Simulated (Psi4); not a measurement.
**HF/aug-pcseg-2 (density fitting, sweep point 3) run of CH5BFN (SMILES CB(N)F)**

What is the vertical ionisation energy of CH5BFN at HF/aug-pcseg-2 (density fitting, sweep point 3)? 

The calculation is run with Psi4 1.11.

### Step 1. Starting point

CH5BFN: 9 atoms, total charge 0, spin state singlet. SMILES: `CB(N)F`. The coordinates come from a PBE0-D4/def2-TZVP relaxation.

Bond lengths: C1–B2 1.566 Å, B2–N3 1.396 Å, B2–F4 1.347 Å, C1–H5 1.094 Å, C1–H6 1.091 Å, C1–H7 1.094 Å, N3–H8 1.006 Å, N3–H9 1.003 Å. Some angles: C1–B2–N3 124.5°, C1–B2–F4 118.6°, N3–B2–F4 116.9°, B2–C1–H5 110.2°, B2–C1–H6 113.8°, B2–C1–H7 110.2°, B2–N3–H8 122.4°, B2–N3–H9 123.0°, H5–C1–H6 108.1°, H5–C1–H7 106.2°.

### Step 2. The energy at HF/aug-pcseg-2 (density fitting, sweep point 3)

The input, input.in:

```
memory 1600 mb

molecule {
  C     -0.428400     0.964700    -0.539000
  B      0.098200    -0.482300    -0.251400
  N      0.546200    -0.928100     0.993800
  F      0.128500    -1.370900    -1.263800
  H      0.176600     1.438400    -1.318100
  H     -0.424000     1.616300     0.336600
  H     -1.450400     0.924300    -0.928000
  H      0.878700    -1.865200     1.143700
  H      0.563100    -0.343500     1.809000
  symmetry c1
}

set globals {
  basis aug-pcseg-2
  puream true
  scf_type df
}

result, w = energy('hf', return_wfn=True)
print_variables()
```

Run with:

```sh
$ psi4 -n 1 input.in input.out
```

input.out:

```text
[...]
  Running in c1 symmetry.
[...]
  Nuclear repulsion =  113.110033156829431
[...]
  Multiplicity = 1
[...]
  Nalpha       = 16
  Nbeta        = 16
[...]
    Number of basis functions: 299
[...]
   @DF-RHF iter   1:  -219.37160533083713   -9.13930e-01   2.13954e-03 DIIS/ADIIS
[...]
   @DF-RHF iter   7:  -219.56385100765687   -2.49175e-07   5.15074e-07 DIIS
[...]
    Orbital Energies [Eh]
    ---------------------
    Doubly Occupied:
       1A    -26.258577     2A    -15.545166     3A    -11.191020
       4A     -7.633260     5A     -1.580003     6A     -1.163801
       7A     -0.948238     8A     -0.756719     9A     -0.690718
      10A     -0.684198    11A     -0.651804    12A     -0.618045
      13A     -0.545523    14A     -0.541350    15A     -0.488165
      16A     -0.435654
[...]
  @DF-RHF Final Energy:  -219.56385100765687
   => Energetics <=
    Nuclear Repulsion Energy =            113.1100331568294308
    One-Electron Energy =                -525.8833923574928804
    Two-Electron Energy =                 193.2095081930065703
    Total Energy =                       -219.5638510076568650
[...]
 Multipole Moments:
 ------------------------------------------------------------------------------------
     Multipole            Electronic (a.u.)      Nuclear  (a.u.)        Total (a.u.)
 ------------------------------------------------------------------------------------
 L = 1.  Multiply by 2.5417464519 to convert [e a0] to [Debye]
 Dipole X            :          0.8398742           -0.7199920            0.1198822
 Dipole Y            :         -4.5700114            4.8304583            0.2604469
 Dipole Z            :         -2.4241524            3.2415975            0.8174450
 Magnitude           :                                                    0.8662683
[...]
```

Run time: 5.7 s. Hardware: 1 thread of Intel Xeon Platinum 8259CL at 2.50GHz (Skylake/Cascade Lake), shared host; peak memory 0.56 GiB.

### Step 3. The doublet cation, same level

The input, calc.inp:

```
memory 1600 MB

molecule system {
  1 2
  C     -0.428400     0.964700    -0.539000
  B      0.098200    -0.482300    -0.251400
  N      0.546200    -0.928100     0.993800
  F      0.128500    -1.370900    -1.263800
  H      0.176600     1.438400    -1.318100
  H     -0.424000     1.616300     0.336600
  H     -1.450400     0.924300    -0.928000
  H      0.878700    -1.865200     1.143700
  H      0.563100    -0.343500     1.809000
  symmetry c1
}

set basis aug-pcseg-2
set reference uhf
set puream true
set scf_type df
set maxiter 100

energy_value = energy('scf')
print_variables()
```

Run with:

```sh
$ psi4 -n 1 calc.inp calc.out
```

calc.out:

```text
[...]
  Running in c1 symmetry.
[...]
  Nuclear repulsion =  113.110033156829431
[...]
  Multiplicity = 2
[...]
  Nalpha       = 16
  Nbeta        = 15
[...]
    Number of basis functions: 299
[...]
   @DF-UHF iter   1:  -219.06572215418947   -6.08047e-01   1.67771e-03 ADIIS/DIIS
[...]
   @DF-UHF iter   9:  -219.21426068192289   -3.29978e-07   5.02645e-07 DIIS
[...]
   @S^2 Observed:                7.585222746E-01
[...]
    Orbital Energies [Eh]
    ---------------------
    Alpha Occupied:
       1A    -26.494633     2A    -15.971638     3A    -11.387361
       4A     -7.913012     5A     -1.811520     6A     -1.589202
       7A     -1.156357     8A     -1.076331     9A     -1.052948
      10A     -0.947052    11A     -0.936887    12A     -0.870758
      13A     -0.861466    14A     -0.735896    15A     -0.733308
      16A     -0.712838
    Alpha Virtual:
      17A     -0.130373    18A     -0.088391    19A     -0.086328
      20A     -0.077146    21A     -0.060866    22A     -0.051775
      23A     -0.047526    24A     -0.047253    25A     -0.043356
[...]
  @DF-UHF Final Energy:  -219.21426068192289
   => Energetics <=
    Nuclear Repulsion Energy =            113.1100331568294308
    One-Electron Energy =                -517.3005030055541056
    Two-Electron Energy =                 184.9762091668017661
    Total Energy =                       -219.2142606819228945
  UHF NO Occupations:
  HONO-2 :   14  A 1.9992384
  HONO-1 :   15  A 1.9972049
  HONO-0 :   16  A 1.0000000
  LUNO+0 :   17  A 0.0027951
  LUNO+1 :   18  A 0.0007616
[...]
 Multipole Moments:
 ------------------------------------------------------------------------------------
     Multipole            Electronic (a.u.)      Nuclear  (a.u.)        Total (a.u.)
 ------------------------------------------------------------------------------------
 L = 1.  Multiply by 2.5417464519 to convert [e a0] to [Debye]
 Dipole X            :          1.3645197           -0.7199920            0.6445277
 Dipole Y            :         -4.8946054            4.8304583           -0.0641471
 Dipole Z            :         -0.7136340            3.2415975            2.5279635
 Magnitude           :                                                    2.6096226
[...]
```

It took 7.8 s on 1 thread of Intel Xeon Platinum 8259CL at 2.50GHz (Skylake/Cascade Lake), shared host; peak memory 0.56 GiB.

### Step 4. Results

Level: HF/aug-pcseg-2 (density fitting, sweep point 3).

| quantity | value |
| --- | --- |
| singlet CH5BFN: total energy | -219.56385 Eh |
| singlet CH5BFN: dipole moment | 2.20 D |
| singlet CH5BFN: HOMO energy | -11.85 eV |
| singlet CH5BFN: LUMO energy | 0.52 eV |
| singlet CH5BFN: HOMO–LUMO gap | 12.37 eV |
| doublet cation: total energy | -219.21426 Eh |
| doublet cation: HOMO energy (highest over α and β) | -19.35 eV |
| doublet cation: LUMO energy (lowest over α and β) | -7.77 eV |
| doublet cation: ⟨S²⟩ | 0.759 |
| vertical ionisation energy (to the doublet cation) | 9.513 eV |

In words: Removing an electron at fixed nuclei costs 9.51 eV (918 kJ/mol). The negative HOMO energy of the first species, 11.85 eV, lies 2.34 eV above that difference.
